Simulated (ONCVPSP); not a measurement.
# No: an input that ONCVPSP accepts and what odd changes do to it

A potential is built and tested first. Its input is then changed in one place at a time, on purpose and often against sense, to learn how the program reacts.

Method: ONCVPSP 4.0.1, PBE, scalar-relativistic.

13 further runs of the same task are left out: 7 that didn't finish, 6 set aside as unsound or not needed.

### 1 The atom and the settings

Typed settings, in words:

```
element                 : nobelium (No, Z = 102)
type                    : optimised norm-conserving Vanderbilt (ONCV)
frozen core             : [Xe] 4f14 5d10
valence charge          : 24
reference configuration : 5f14 6s2 6p6 7s1.5 7p0.5
partial waves           : 6s+7s: rc 1.95 bohr, ncon 4, nbas 8, qcut 7.8 1/bohr, 2 projectors; 6p+7p: rc 2.05 bohr, ncon 4, nbas 7, qcut 7.1 1/bohr, 2 projectors; d scattering state at 0.14 Ha: rc 2.05 bohr, ncon 3, nbas 8, qcut 4.8 1/bohr, 3 projectors, debl 0.4 Ha; 5f: rc 0.85 bohr, ncon 4, nbas 7, qcut 14.5 1/bohr, 2 projectors, debl 0.8 Ha
local potential         : polynomial inside 0.55 bohr (lpopt 5, dvloc0 0 Ha)
core correction         : Teter function, fcfact 4.25, rcfact 1.65
```

### 2 The unchanged input

The input, No.dat:

```
# ATOM AND REFERENCE CONFIGURATION
# atsym  z   nc   nv     iexc    psfile
  No 102.00   13    5        4      upf
#
#   n    l    f
    1    0    2.00
    2    0    2.00
    2    1    6.00
    3    0    2.00
    3    1    6.00
    3    2   10.00
    4    0    2.00
    4    1    6.00
    4    2   10.00
    4    3   14.00
    5    0    2.00
    5    1    6.00
    5    2   10.00
    5    3   14.00
    6    0    2.00
    6    1    6.00
    7    0    1.50
    7    1    0.50
#
# PSEUDOPOTENTIAL AND OPTIMIZATION
# lmax
    3
#
#   l,   rc,      ep,       ncon, nbas, qcut
    0    1.95    0.00    4    8    7.80
    1    2.05    0.00    4    7    7.10
    2    2.05    0.14    3    8    4.80
    3    0.85    0.00    4    7   14.50
#
# LOCAL POTENTIAL
# lloc, lpopt,  rc(5),   dvloc0
    4    5    0.55    0.00
#
# VANDERBILT-KLEINMAN-BYLANDER PROJECTORs
# l, nproj, debl
    0    2    0.40
    1    2    3.20
    2    3    0.40
    3    2    0.80
#
# MODEL CORE CHARGE
# icmod, fcfact, rcfact
    3    4.25    1.65
#
# LOG DERIVATIVE ANALYSIS
# epsh1, epsh2, depsh
   -4.00    5.00    0.02
#
# OUTPUT GRID
# rlmax, drl
    6.00    0.01
#
# TEST CONFIGURATIONS
# ncnf
    4
# nvcnf
#   n    l    f
    5
    5    3   14.00
    6    0    2.00
    6    1    6.00
    7    0    2.00
    7    1    0.00
#
    5
    5    3   14.00
    6    0    2.00
    6    1    6.00
    7    0    1.00
    7    1    0.00
#
    5
    5    3   14.00
    6    0    2.00
    6    1    6.00
    7    0    0.00
    7    1    0.00
#
    5
    5    3   14.00
    6    0    2.00
    6    1    6.00
    7    0    0.00
    7    1    2.00
#
```

Launch:

```sh
oncvpsp.x < No.dat > No.out
```

Output in No.out (without the consistency checks and plot data):

```text
ONCVPSP  (Optimized Norm-Conservinng Vanderbilt PSeudopotential)
scalar-relativistic version 4.0.1

#   n    l    f        energy (Ha)
    1    0    2.00    -5.5299030E+03
    2    0    2.00    -1.0773396E+03
    2    1    6.00    -8.5457889E+02
    3    0    2.00    -2.8050345E+02
    3    1    6.00    -2.2017738E+02
    3    2   10.00    -1.7668486E+02
    4    0    2.00    -7.5487116E+01
    4    1    6.00    -5.5910124E+01
    4    2   10.00    -3.9332452E+01
    4    3   14.00    -2.2784200E+01
    5    0    2.00    -1.7452548E+01
    5    1    6.00    -1.1150082E+01
    5    2   10.00    -5.4235367E+00
    5    3   14.00    -2.5219574E-01
    6    0    2.00    -2.3926945E+00
    6    1    6.00    -9.8106329E-01
    7    0    1.50    -1.7635441E-01
    7    1    0.50    -4.6026286E-02

Reference configufation results
  iterations    42
  all-electron total energy (Ha)   -3.65924264D+04

Begin loop to  construct optimized pseudo wave functions
and semi-local pseudopoentials for all angular momenta

Calculating optimized projector #   1

 for l=   0

    Fraction of norm inside rc  0.957929
    Optimizing pswf for qcut=   7.79 a_B^-1,  ecut=  30.35 Ha
    Residual kinetic energy error=  3.94D-08 Ha

    Energy error per electron        Cutoff
         Ha          eV             Ha
         0.01000     0.27211       14.19
         0.00100     0.02721       18.47
         0.00010     0.00272       21.75
         0.00001     0.00027       24.59

Calculating optimized projector #   2

 for l=   0

    Fraction of norm inside rc  0.057278
    Optimizing pswf for qcut=   7.79 a_B^-1,  ecut=  30.35 Ha
    Residual kinetic energy error=  2.31D-08 Ha

    Energy error per electron        Cutoff
         Ha          eV             Ha
         0.01000     0.27211       10.91
         0.00100     0.02721       16.27
         0.00010     0.00272       20.53
         0.00001     0.00027       23.92

Calculating optimized projector #   1

 for l=   1

    Fraction of norm inside rc  0.831518
    Optimizing pswf for qcut=   7.10 a_B^-1,  ecut=  25.21 Ha
    Residual kinetic energy error=  3.03D-07 Ha

    Energy error per electron        Cutoff
         Ha          eV             Ha
         0.01000     0.27211       10.35
         0.00100     0.02721       15.61
         0.00010     0.00272       19.09
         0.00001     0.00027       21.66

Calculating optimized projector #   2

 for l=   1

    Fraction of norm inside rc  0.018727
    Optimizing pswf for qcut=   7.10 a_B^-1,  ecut=  25.21 Ha
    Residual kinetic energy error=  4.39D-08 Ha

    Energy error per electron        Cutoff
         Ha          eV             Ha
         0.01000     0.27211        3.12
         0.00100     0.02721        8.66
         0.00010     0.00272       15.48
         0.00001     0.00027       19.31

WARNING wellstate: moderately localized bound state found for n= 6 l=  2
WARNING scattering state with energy  0.05000000
WARNING will be used for the first projector

   Wellstate for l =  2  n =  6
     eigenvalue =   0.0500
     asymptotic potential =   0.5500
     half-point radius =  4.1416

   Wellstate for l =  2  n =  7
     eigenvalue =   0.4500
     asymptotic potential =   0.9500
     half-point radius =  6.0960

   Wellstate for l =  2  n =  8
     eigenvalue =   0.8500
     asymptotic potential =   1.3500
     half-point radius =  6.9850

Calculating optimized projector #   1

 for l=   2

    Fraction of norm inside rc  0.353288
    Optimizing pswf for qcut=   4.79 a_B^-1,  ecut=  11.49 Ha
    Residual kinetic energy error=  1.03D-05 Ha

    Energy error per electron        Cutoff
         Ha          eV             Ha
         0.01000     0.27211        5.13
         0.00100     0.02721        6.99
         0.00010     0.00272        8.71
         0.00001     0.00027       12.33

Calculating optimized projector #   2

 for l=   2

    Fraction of norm inside rc  0.171882
    Optimizing pswf for qcut=   4.79 a_B^-1,  ecut=  11.49 Ha
    Residual kinetic energy error=  7.43D-06 Ha

    Energy error per electron        Cutoff
         Ha          eV             Ha
         0.01000     0.27211        4.96
         0.00100     0.02721        6.82
         0.00010     0.00272        8.53
         0.00001     0.00027       10.08

Calculating optimized projector #   3

 for l=   2

    Fraction of norm inside rc  0.108964
    Optimizing pswf for qcut=   4.79 a_B^-1,  ecut=  11.49 Ha
    Residual kinetic energy error=  9.61D-06 Ha

    Energy error per electron        Cutoff
         Ha          eV             Ha
         0.01000     0.27211        5.02
         0.00100     0.02721        6.88
         0.00010     0.00272        8.61
         0.00001     0.00027       11.02

   Wellstate for l =  3  n =  6
     eigenvalue =   0.5478
     asymptotic potential =   1.0478
     half-point radius =  5.7811

Calculating optimized projector #   1

 for l=   3

    Fraction of norm inside rc  0.395461
    Optimizing pswf for qcut=  14.50 a_B^-1,  ecut= 105.15 Ha
    Residual kinetic energy error=  9.76D-04 Ha

    Energy error per electron        Cutoff
         Ha          eV             Ha
         0.01000     0.27211       85.56
         0.00100     0.02721      104.92
         0.00010     0.00272      250.52
         0.00001     0.00027      295.68

Calculating optimized projector #   2

 for l=   3

    Fraction of norm inside rc  0.015774
    Optimizing pswf for qcut=  14.50 a_B^-1,  ecut= 105.15 Ha
    Residual kinetic energy error=  5.06D-05 Ha

    Energy error per electron        Cutoff
         Ha          eV             Ha
         0.01000     0.27211       54.80
         0.00100     0.02721       79.44
         0.00010     0.00272       99.71
         0.00001     0.00027      125.02

Construct Vanderbilt / Kleinmman-Bylander projectors

B matrix Hermiticity error, ll=   0
   1   2    2.7587E-04

  Orthonormal projector coefficients  2.9891E+01  9.8164E+00

B matrix Hermiticity error, ll=   1
   1   2    4.9249E-05

  Orthonormal projector coefficients  2.1891E+01  1.1347E+00

B matrix Hermiticity error, ll=   2
   1   2    2.7237E-05
   1   3   -4.8220E-05
   2   3    1.8763E-05

  Orthonormal projector coefficients  1.8143E+01  7.8186E+00  4.9446E-01

B matrix Hermiticity error, ll=   3
   1   2    9.8761E-05

  Orthonormal projector coefficients  2.6966E+01  1.3756E+01

Model core correction analysis
  based on d2Exc/dn_idn_j

d2excae - all-electron derivatives

   -1.543582D-02   -1.417206D-02   -1.004226D-02   -1.676717D-03
   -3.939959D-04
   -1.417196D-02   -2.134216D-02   -1.638719D-02   -1.204738D-03
   -4.418049D-04
   -1.004212D-02   -1.638713D-02   -1.957314D-02   -3.793114D-03
   -5.820972D-04
   -1.676405D-03   -1.204435D-03   -3.791822D-03   -2.732665D-02
   -1.692036D-02
   -3.936785D-04   -4.417874D-04   -5.814647D-04   -1.690598D-02
   -2.954833D-02

d2excps - pseudofunction derivatives with no core correction

   -2.570627D-02   -2.040555D-02   -1.278973D-02   -2.116824D-03
   -5.048931D-04
   -2.040553D-02   -2.242159D-02   -1.714955D-02   -1.310724D-03
   -4.706821D-04
   -1.278963D-02   -1.714951D-02   -1.959406D-02   -3.882391D-03
   -5.863435D-04
   -2.116522D-03   -1.310425D-03   -3.881097D-03   -2.734677D-02
   -1.692350D-02
   -5.045778D-04   -4.706666D-04   -5.857118D-04   -1.690912D-02
   -2.954751D-02

rms 2nd derivative error    2.836010E-03

rmatch, rhocmatch    0.8470   27.0008

Teter function model core charge with specified parameters

d2excps - pseudofunction derivatives with core correction

   -1.477750D-02   -1.279231D-02   -9.259040D-03   -1.666518D-03
   -3.709642D-04
   -1.279229D-02   -1.498083D-02   -1.280353D-02   -1.005001D-03
   -3.165967D-04
   -9.258967D-03   -1.280346D-02   -1.633676D-02   -3.737100D-03
   -4.907602D-04
   -1.666207D-03   -1.004699D-03   -3.735801D-03   -2.727374D-02
   -1.691420D-02
   -3.706460D-04   -3.165742D-04   -4.901261D-04   -1.689982D-02
   -2.954220D-02

rms 2nd derivative error    1.813633E-03

Pseudoatom total energy -206.527277

Diagnostic tests using Vanderbilt-Kleinman-Bylander pseudopotentials
  1 or more projectors used as specified by nproj input data

   l    rcore       rmatch      e in        delta e   norm test  slope test

   0   1.9571146   2.0165369  -2.3926945   0.0000044   1.0002355   1.0002257
   0   1.9571146   2.0165369  -0.1763544   0.0000024   1.0000343   1.0000265

   1   2.0530528   2.1153879  -0.9810633  -0.0000029   1.0001182   1.0001245
   1   2.0530528   2.1153879  -0.0460263   0.0000007   1.0000289   1.0000318

   2   2.0530528   2.1153879   0.0500000   0.0000468   1.0001051   1.0001051
   2   2.0530528   2.1153879   0.4500000   0.0000478   1.0001575   1.0001575
   2   2.0530528   2.1153879   0.8500000   0.0000332   1.0002123   1.0002123

   3   0.8521125   0.8779845  -0.2521957   0.0003919   1.0003869   1.0003819
   3   0.8521125   0.8779845   0.5478043   0.0003865   1.0007777   1.0007777

 Testing for bound ghosts
   n   l    E NL Schr. Eq   E Basis Diag.   E Cutoff

       0                      -60.701559     69.14  WARNING - GHOST(-)
       0                      -10.793497     69.14  WARNING - GHOST(-)
   1   0       -2.392690       -2.392665     69.14
   2   0       -0.176352       -0.137124     69.14

       1                      -39.552973     52.97  WARNING - GHOST(-)
   2   1       -0.981066       -0.981048     52.97
   3   1       -0.046026        0.076820     52.97

       2                      -16.346097    104.83  WARNING - GHOST(-)
   3   2       -0.033720       -0.001772    104.83

   4   3       -0.251804       -0.209849    406.35

 Testing for highly-localized positive-energy ghosts
       l    <radius>/rc     E Basis Diag.   E Cutoff

       1        0.622818        1.937105     52.97  WARNING - GHOST(+)

Test configuration 0

   n   l     f        eae           eps        diff
   1   0  2.0000-5529.90302055
   2   0  2.0000-1077.33962028
   2   1  6.0000 -854.57888978
   3   0  2.0000 -280.50344601
   3   1  6.0000 -220.17738029
   3   2 10.0000 -176.68485743
   4   0  2.0000  -75.48711649
   4   1  6.0000  -55.91012439
   4   2 10.0000  -39.33245239
   4   3 14.0000  -22.78420029
   5   0  2.0000  -17.45254817
   5   1  6.0000  -11.15008236
   5   2 10.0000   -5.42353666
   5   3 14.0000   -0.25219574   -0.25180383    3.92D-04
   6   0  2.0000   -2.39269450   -2.39269011    4.40D-06
   6   1  6.0000   -0.98106329   -0.98106624   -2.95D-06
   7   0  1.5000   -0.17635441   -0.17635202    2.39D-06
   7   1  0.5000   -0.04602629   -0.04602561    6.74D-07

    Total energies and differences
      AE_ref= -3.65924264D+04  AE_tst= -3.65924264D+04  dif=  0.00D+00
      PS_ref= -2.06527277D+02  PS_tst= -2.06527277D+02  dif= -1.71D-13
      PSP excitation error=  1.71D-13

Test configuration 1

   n   l     f        eae           eps        diff
   1   0  2.0000-5529.86323149
   2   0  2.0000-1077.30011503
   2   1  6.0000 -854.53939301
   3   0  2.0000 -280.46416750
   3   1  6.0000 -220.13810519
   3   2 10.0000 -176.64557692
   4   0  2.0000  -75.44778052
   4   1  6.0000  -55.87078147
   4   2 10.0000  -39.29311161
   4   3 14.0000  -22.74488631
   5   0  2.0000  -17.41314830
   5   1  6.0000  -11.11061221
   5   2 10.0000   -5.38395006
   5   3 14.0000   -0.21236513   -0.21197146    3.94D-04
   6   0  2.0000   -2.35220913   -2.35230526   -9.61D-05
   6   1  6.0000   -0.94089508   -0.94098141   -8.63D-05
   7   0  2.0000   -0.15169702   -0.15168873    8.29D-06

    Total energies and differences
      AE_ref= -3.65924264D+04  AE_tst= -3.65924894D+04  dif= -6.31D-02
      PS_ref= -2.06527277D+02  PS_tst= -2.06590404D+02  dif= -6.31D-02
      PSP excitation error=  4.99D-05

Test configuration 2

   n   l     f        eae           eps        diff
   1   0  2.0000-5530.12175616
   2   0  2.0000-1077.55776377
   2   1  6.0000 -854.79703823
   3   0  2.0000 -280.72106805
   3   1  6.0000 -220.39499648
   3   2 10.0000 -176.90248328
   4   0  2.0000  -75.70478705
   4   1  6.0000  -56.12780583
   4   2 10.0000  -39.55012795
   4   3 14.0000  -23.00182393
   5   0  2.0000  -17.67026527
   5   1  6.0000  -11.36792549
   5   2 10.0000   -5.64158403
   5   3 14.0000   -0.47051223   -0.47012738    3.85D-04
   6   0  2.0000   -2.61187850   -2.61181525    6.32D-05
   6   1  6.0000   -1.19970850   -1.19969246    1.60D-05
   7   0  1.0000   -0.35988176   -0.35989247   -1.07D-05

    Total energies and differences
      AE_ref= -3.65924264D+04  AE_tst= -3.65922364D+04  dif=  1.90D-01
      PS_ref= -2.06527277D+02  PS_tst= -2.06337202D+02  dif=  1.90D-01
      PSP excitation error= -1.40D-04

Test configuration 3

   n   l     f        eae           eps        diff
   1   0  2.0000-5530.42172799
   2   0  2.0000-1077.85625283
   2   1  6.0000 -855.09551677
   3   0  2.0000 -281.01832212
   3   1  6.0000 -220.69223384
   3   2 10.0000 -177.19974518
   4   0  2.0000  -76.00220232
   4   1  6.0000  -56.42524550
   4   2 10.0000  -39.84755213
   4   3 14.0000  -23.29912068
   5   0  2.0000  -17.96781365
   5   1  6.0000  -11.66576338
   5   2 10.0000   -5.93987723
   5   3 14.0000   -0.76909210   -0.76881487    2.77D-04
   6   0  2.0000   -2.91265190   -2.91241271    2.39D-04
   6   1  6.0000   -1.49770612   -1.49758520    1.21D-04

    Total energies and differences
      AE_ref= -3.65924264D+04  AE_tst= -3.65917609D+04  dif=  6.65D-01
      PS_ref= -2.06527277D+02  PS_tst= -2.05861264D+02  dif=  6.66D-01
      PSP excitation error= -5.38D-04

Test configuration 4

   n   l     f        eae           eps        diff
   1   0  2.0000-5530.00687379
   2   0  2.0000-1077.44252785
   2   1  6.0000 -854.68175891
   3   0  2.0000 -280.60562904
   3   1  6.0000 -220.27955128
   3   2 10.0000 -176.78704628
   4   0  2.0000  -75.58951467
   4   1  6.0000  -56.01254566
   4   2 10.0000  -39.43486657
   4   3 14.0000  -22.88652552
   5   0  2.0000  -17.55517882
   5   1  6.0000  -11.25294025
   5   2 10.0000   -5.52676279
   5   3 14.0000   -0.35604044   -0.35575743    2.83D-04
   6   0  2.0000   -2.49870055   -2.49841379    2.87D-04
   6   1  6.0000   -1.08534714   -1.08511642    2.31D-04
   7   1  2.0000   -0.08452611   -0.08452125    4.86D-06

    Total energies and differences
      AE_ref= -3.65924264D+04  AE_tst= -3.65922158D+04  dif=  2.11D-01
      PS_ref= -2.06527277D+02  PS_tst= -2.06316489D+02  dif=  2.11D-01
      PSP excitation error= -2.34D-04
```

It took 8.7 s on 1 thread, shared host.

The projector energies used in the d channel were 0.050, 0.450, 0.850 Ha; the program set a typed value aside.

All-electron and pseudo partial waves u(r) = r·R(r), from the program's wave files:

| r (bohr) | 6s AE | 6s PS |
| --- | --- | --- |
| 0.103 | -0.2825 | 0.0483 |
| 0.205 | 0.4262 | 0.1093 |
| 0.308 | -0.0591 | 0.1958 |
| 0.410 | -0.5732 | 0.3105 |
| 0.513 | -0.5130 | 0.4507 |
| 0.615 | -0.1006 | 0.6016 |
| 0.718 | 0.3741 | 0.7502 |
| 0.820 | 0.7459 | 0.8771 |
| 0.923 | 0.9808 | 0.9715 |
| 1.025 | 1.0881 | 1.0232 |
| 1.128 | 1.1023 | 1.0312 |
| 1.230 | 1.0548 | 0.9995 |
| 1.332 | 0.9715 | 0.9365 |
| 1.435 | 0.8698 | 0.8513 |
| 1.538 | 0.7630 | 0.7550 |
| 1.640 | 0.6600 | 0.6573 |
| 1.743 | 0.5633 | 0.5626 |
| 1.845 | 0.4770 | 0.4769 |
| 1.948 | 0.4003 | 0.4002 |
| 2.050 | 0.3343 | 0.3343 |
| 2.153 | 0.2774 | 0.2773 |
| 2.255 | 0.2296 | 0.2295 |
| 2.358 | 0.1890 | 0.1889 |
| 2.460 | 0.1554 | 0.1553 |
| 2.562 | 0.1274 | 0.1274 |
| 2.665 | 0.1041 | 0.1041 |

Densities times 4π (e/bohr³); a dash where the program caps the true core:

| r (bohr) | pseudo valence | true core | model core |
| --- | --- | --- | --- |
| 0.103 | 0.5188 | – | 112.8 |
| 0.308 | 9.042 | – | 98.35 |
| 0.513 | 35.53 | 178 | 74.53 |
| 0.718 | 34.29 | 63.02 | 48.69 |
| 0.923 | 22.16 | 15.68 | 27.05 |
| 1.128 | 13.1 | 3.358 | 12.49 |
| 1.332 | 7.63 | 0.6998 | 4.642 |
| 1.538 | 4.309 | 0.1442 | 1.272 |
| 1.743 | 2.377 | 0.03028 | 0.2224 |
| 1.948 | 1.304 | 0.006466 | 0.0141 |
| 2.153 | 0.7306 | 0.0014 | 0.0005712 |
| 2.358 | 0.4264 | 0.0003075 | 0.002364 |
| 2.562 | 0.2631 | 6.875e-05 | 0.0007533 |

### 3 The configuration tests of the same run

Excitation and ionisation energies from 5f14 6s2 6p6 7s1.5 7p0.5, with the error of the potential.

| valence configuration | charge | ΔE all-electron (eV) | error AE − PS (meV) |
| --- | --- | --- | --- |
| 5f14 6s2 6p6 7s2 7p0 | 0 | -1.716 | +1.4 |
| 5f14 6s2 6p6 7s1 7p0 | +1 | 5.168 | -3.8 |
| 5f14 6s2 6p6 7s0 7p0 | +2 | 18.108 | -15 |
| 5f14 6s2 6p6 7s0 7p2 | 0 | 5.729 | -6.4 |

### 4 Logarithmic derivatives

Taken from the files of the generation run. The phase is arctan(r·R′/R) of the radial function R, unwrapped, with energies in Ha. A pole is an energy at which the radial function vanishes at the test radius. The pseudo phase is shifted by a multiple of π to meet the all-electron one at the reference energy. Levels narrower than the energy grid can be missing from the poles. The last column is the largest difference on the grid between −0.5 and +0.5 Ha.

| channel | radius (bohr) | reference (Ha) | poles AE | poles PS | window around the reference with phases within 0.05 rad (Ha) | largest difference near zero (rad) |
| --- | --- | --- | --- | --- | --- | --- |
| s | 1.98 | -0.18 | -2.10, 4.96 | -2.10, 4.92 | the whole range | 0.000 |
| p | 2.08 | -0.05 | -0.35 | -0.35, 1.91 | below 1.7 | 0.000 |
| d | 2.08 | 0.05 | 1.75 | 1.75 | below 4.1 | 0.000 |
| f | 0.86 | -0.25 | none | none | the whole range | 0.000 |

Phases (rad) along the scan:

| E (Ha) | f AE | f PS | s AE | s PS |
| --- | --- | --- | --- | --- |
| -3.98 | 0.457 | 0.457 | 1.253 | 1.253 |
| -3.50 | 0.297 | 0.297 | 1.161 | 1.161 |
| -3.02 | 0.110 | 0.110 | 0.848 | 0.848 |
| -2.54 | -0.098 | -0.098 | -1.072 | -1.072 |
| -2.06 | -0.311 | -0.311 | -1.590 | -1.590 |
| -1.58 | -0.510 | -0.510 | -1.727 | -1.728 |
| -1.10 | -0.685 | -0.685 | -1.822 | -1.822 |
| -0.62 | -0.831 | -0.831 | -1.929 | -1.929 |
| -0.14 | -0.950 | -0.950 | -2.094 | -2.094 |
| 0.34 | -1.047 | -1.047 | -2.431 | -2.431 |
| 0.82 | -1.127 | -1.127 | -3.184 | -3.184 |
| 1.30 | -1.192 | -1.192 | -3.946 | -3.946 |
| 1.78 | -1.247 | -1.247 | -4.286 | -4.287 |
| 2.26 | -1.293 | -1.293 | -4.444 | -4.445 |
| 2.74 | -1.333 | -1.333 | -4.533 | -4.534 |
| 3.22 | -1.367 | -1.368 | -4.592 | -4.593 |
| 3.70 | -1.398 | -1.398 | -4.634 | -4.636 |
| 4.18 | -1.425 | -1.425 | -4.668 | -4.669 |
| 4.66 | -1.449 | -1.449 | -4.696 | -4.698 |

### 5 Plane-wave cutoff and ghosts

From the same output: the cutoffs (Ha) at which the residual kinetic energy of the hardest occupied pseudo-wave falls to 1 and 0.1 mHa per electron are 105 Ha and 251 Ha.

The program's own ghost test: GHOST(-) flagged for s at -1651.8 eV, s at -293.7 eV, p at -1076.3 eV, d at -444.8 eV; GHOST(+) flagged for p at 52.7 eV.

Cutoff (Ha) at which the first wave of each channel reaches a given error (Ha per electron):

| error | s | p | d | f |
| --- | --- | --- | --- | --- |
| 1.0e-02 | 14.2 | 10.3 | 5.1 | 85.6 |
| 3.2e-03 | 16.4 | 13.4 | 6.1 | 94.7 |
| 1.0e-03 | 18.5 | 15.6 | 7.0 | 104.9 |
| 3.2e-04 | 20.2 | 17.5 | 7.9 | 160.8 |
| 1.0e-04 | 21.7 | 19.1 | 8.7 | 250.5 |
| 3.2e-05 | 23.2 | 20.5 | 9.5 | 275.6 |
| 1.0e-05 | 24.6 | 21.7 | 12.3 | 295.7 |

(Part 1 of 2 ends here.)
